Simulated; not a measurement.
# CH6GeS2: rigid scan of one bond length in Python

How does the energy of CH6GeS2 change as one bond is stretched? A script is to give a rigid scan of one bond length; the system is CH6GeS2.

Program: an electronic-structure code through its Python package. Level of theory: r2SCAN+D4/def2-SVP. These are calculated values, not measurements.

### Step 1. The structure

Bond lengths: S1–C2 1.769 Å, C2–S3 1.811 Å, S3–Ge4 2.132 Å, S1–H5 1.439 Å, C2–H6 1.123 Å, C2–H7 1.098 Å, Ge4–H8 1.543 Å, Ge4–H9 1.613 Å, Ge4–H10 1.580 Å. Angles: S1–C2–S3 108.0°, S1–C2–H6 108.0°, S1–C2–H7 112.9°, S3–C2–H6 110.0°, S3–C2–H7 111.0°, H6–C2–H7 106.8°, C2–S1–H5 93.6°, C2–S3–Ge4 96.4°, S3–Ge4–H8 111.4°, S3–Ge4–H9 111.9°, S3–Ge4–H10 111.0°, H8–Ge4–H9 108.7°, H8–Ge4–H10 107.6°, H9–Ge4–H10 106.0°.

The script holds or builds the structure itself.

### Step 2. Script

File scan_ch6ges2.py:

```python
'''Stretching a bond of CH6GeS2, the rest held rigid.'''

import dft as az
from ase import Atoms
import numpy as np

BASIS = 'def2-SVP'
FUNCTIONAL = 'r2scan'
DISPERSION = 'd4'


def main() -> None:
    atoms = Atoms(['S', 'C', 'S', 'Ge', 'H', 'H', 'H', 'H', 'H', 'H'], positions=[
        (-0.0195, 1.4502, -1.4609),
        (0.8495, 0.9388, -0.0078),
        (1.3207, -0.7976, -0.2182),
        (-0.5734, -1.6242, 0.3074),
        (-0.2352, 2.786, -0.9724),
        (1.7678, 1.5775, 0.0904),
        (0.265, 1.0796, 0.9112),
        (-0.5419, -3.1661, 0.2762),
        (-1.0526, -1.147, 1.7721),
        (-1.6973, -1.1483, -0.6952),
    ])
    mol = az.Crystal.molecule_from_ase(atoms)

    symbols = [site.symbol for site in mol.cartesian_sites]
    start = np.array([site.position_ang for site in mol.cartesian_sites])
    axis = (start[2] - start[1]) / np.linalg.norm(start[2] - start[1])
    moving = [2, 3, 7, 8, 9]
    lengths, energies = [1.594, 1.667, 1.739, 1.811, 1.884, 1.956, 2.029, 2.138], []
    for length in lengths:
        xyz = start.copy()
        xyz[moving] += (length - np.linalg.norm(start[2] - start[1])) * axis
        point = az.Crystal.molecule()
        for symbol, xyz in zip(symbols, xyz):
            point = point.atom(symbol, xyz.tolist())
        calc = point.calculation()
        calc = calc.basis(gaussian=BASIS).functional(FUNCTIONAL, dispersion=DISPERSION)
        summary = calc.run(threads=1).report
        energies.append(summary['free_energy_ev'])
        print(f'r = {length:6.3f} A  E = {energies[-1]:.5f} eV  <S^2> = {abs(summary["mean_field"]["state"]["spin_squared"]):.3f}')

    # quartic fit about the minimum
    fit = np.polynomial.Polynomial.fit(lengths, np.array(energies) - min(energies), 4).convert()
    roots = [r.real for r in fit.deriv().roots() if abs(r.imag) < 1e-9 and fit.deriv(2)(r.real) > 0]
    r_e = min(roots, key=lambda r: abs(r - lengths[int(np.argmin(energies))]))
    print(f'minimum of the fit at {r_e:.4f} A, force constant {fit.deriv(2)(r_e):.2f} eV/A^2')


if __name__ == '__main__':
    main()
```

### Step 3. The input behind the calls

The engine receives this input (first run):

```yaml
crystal:
  periodic: [false, false, false]
  atoms:
    - { symbol: S, position_ang: [-0.0195, 1.4502, -1.4609] }
    - { symbol: C, position_ang: [0.8495, 0.9388, -0.0078] }
    - { symbol: S, position_ang: [1.264134243150845, -0.5891518247180122, -0.19294228514205816] }
    - { symbol: Ge, position_ang: [-0.629965756849155, -1.4157518247180123, 0.3326577148579419] }
    - { symbol: H, position_ang: [-0.2352, 2.786, -0.9724] }
    - { symbol: H, position_ang: [1.7678, 1.5775, 0.0904] }
    - { symbol: H, position_ang: [0.265, 1.0796, 0.9112] }
    - { symbol: H, position_ang: [-0.5984657568491549, -2.9576518247180124, 0.30145771485794187] }
    - { symbol: H, position_ang: [-1.1091657568491549, -0.9385518247180122, 1.7973577148579418] }
    - { symbol: H, position_ang: [-1.753865756849155, -0.9398518247180123, -0.6699422851420582] }
basis:
  gaussian:
    orbitals: def2-SVP
hamiltonian:
  xc: r2scan
  dispersion: d4
```

### Step 4. The run

The run is started by

```
> python scan_ch6ges2.py
```

Log:

```text
r =  1.594 A  E = -79305.84388 eV  <S^2> = 0.000
r =  1.667 A  E = -79306.32661 eV  <S^2> = 0.000
r =  1.739 A  E = -79306.58340 eV  <S^2> = 0.000
r =  1.811 A  E = -79306.68340 eV  <S^2> = 0.000
r =  1.884 A  E = -79306.67035 eV  <S^2> = 0.000
r =  1.956 A  E = -79306.57790 eV  <S^2> = 0.000
r =  2.029 A  E = -79306.42864 eV  <S^2> = 0.000
r =  2.138 A  E = -79306.14098 eV  <S^2> = 0.000
minimum of the fit at 1.8357 A, force constant 19.19 eV/A^2
```

Run time: 66 s. Hardware: 1 thread of Arm Neoverse V1, shared host; peak memory 0.25 GiB.

### Step 5. What changed from run to run

The engine's inputs for some of the other runs:

Run 5, against run 1:

```diff
@@ -6,2 +6,2 @@
-    - { symbol: S, position_ang: [1.264134243150845, -0.5891518247180122, -0.19294228514205816] }
-    - { symbol: Ge, position_ang: [-0.629965756849155, -1.4157518247180123, 0.3326577148579419] }
+    - { symbol: S, position_ang: [1.3395695822435332, -0.8671355318498963, -0.22662563689312265] }
+    - { symbol: Ge, position_ang: [-0.5545304177564667, -1.6937355318498963, 0.29897436310687736] }
@@ -11,3 +11,3 @@
-    - { symbol: H, position_ang: [-0.5984657568491549, -2.9576518247180124, 0.30145771485794187] }
-    - { symbol: H, position_ang: [-1.1091657568491549, -0.9385518247180122, 1.7973577148579418] }
-    - { symbol: H, position_ang: [-1.753865756849155, -0.9398518247180123, -0.6699422851420582] }
+    - { symbol: H, position_ang: [-0.5230304177564667, -3.2356355318498964, 0.26777436310687736] }
+    - { symbol: H, position_ang: [-1.0337304177564668, -1.2165355318498963, 1.7636743631068774] }
+    - { symbol: H, position_ang: [-1.6784304177564668, -1.2178355318498963, -0.7036256368931227] }
```

Run 6, against run 1:

```diff
@@ -6,2 +6,2 @@
-    - { symbol: S, position_ang: [1.264134243150845, -0.5891518247180122, -0.19294228514205816] }
-    - { symbol: Ge, position_ang: [-0.629965756849155, -1.4157518247180123, 0.3326577148579419] }
+    - { symbol: S, position_ang: [1.3582983560872353, -0.9361521763791918, -0.2349884000864904] }
+    - { symbol: Ge, position_ang: [-0.5358016439127649, -1.7627521763791918, 0.2906115999135096] }
@@ -11,3 +11,3 @@
-    - { symbol: H, position_ang: [-0.5984657568491549, -2.9576518247180124, 0.30145771485794187] }
-    - { symbol: H, position_ang: [-1.1091657568491549, -0.9385518247180122, 1.7973577148579418] }
-    - { symbol: H, position_ang: [-1.753865756849155, -0.9398518247180123, -0.6699422851420582] }
+    - { symbol: H, position_ang: [-0.5043016439127649, -3.304652176379192, 0.2594115999135096] }
+    - { symbol: H, position_ang: [-1.0150016439127647, -1.2855521763791917, 1.7553115999135096] }
+    - { symbol: H, position_ang: [-1.6597016439127648, -1.2868521763791918, -0.7119884000864904] }
```

Run 8, against run 1:

```diff
@@ -6,2 +6,2 @@
-    - { symbol: S, position_ang: [1.264134243150845, -0.5891518247180122, -0.19294228514205816] }
-    - { symbol: Ge, position_ang: [-0.629965756849155, -1.4157518247180123, 0.3326577148579419] }
+    - { symbol: S, position_ang: [1.4056405344143705, -1.1106109167171327, -0.2561276070475033] }
+    - { symbol: Ge, position_ang: [-0.48845946558562947, -1.937210916717133, 0.2694723929524967] }
@@ -11,3 +11,3 @@
-    - { symbol: H, position_ang: [-0.5984657568491549, -2.9576518247180124, 0.30145771485794187] }
-    - { symbol: H, position_ang: [-1.1091657568491549, -0.9385518247180122, 1.7973577148579418] }
-    - { symbol: H, position_ang: [-1.753865756849155, -0.9398518247180123, -0.6699422851420582] }
+    - { symbol: H, position_ang: [-0.4569594655856295, -3.479110916717133, 0.2382723929524967] }
+    - { symbol: H, position_ang: [-0.9676594655856294, -1.460010916717133, 1.7341723929524966] }
+    - { symbol: H, position_ang: [-1.6123594655856295, -1.461310916717133, -0.7331276070475033] }
```

Lines on the test bed's own set-up are left out of the output.

### Step 6. Run by run

From the records of these 8 runs:

| run | distance (Å) | energy from run 4 (eV) | SCF cycles | CPU time (s) |
| --- | --- | --- | --- | --- |
| 1 | 1.59 | 0.8395 | 18 | 8.9 |
| 2 | 1.67 | 0.3568 | 18 | 8.1 |
| 3 | 1.74 | 0.1000 | 16 | 7.8 |
| 4 | 1.81 | 0.0000 | 15 | 7 |
| 5 | 1.88 | 0.0130 | 18 | 8.4 |
| 6 | 1.96 | 0.1055 | 17 | 8.3 |
| 7 | 2.03 | 0.2548 | 17 | 8.2 |
| 8 | 2.14 | 0.5424 | 17 | 8.2 |

### Step 7. Results

| quantity | value |
| --- | --- |
| bond length at the fit's minimum | 1.8357 Å |
| runs compared | 8 |
| range of energy | 0.840 eV |
| lowest point, distance (Å) | 1.81 |

The curve has its lowest point inside the range, at 1.81. The ends stand 0.84 and 0.542 eV above it. The rest of the molecule is held rigid at a force-field or estimated start geometry, and the basis set is modest; single-reference methods fail as a bond breaks. The orbitals are restricted, so S² is zero by construction.
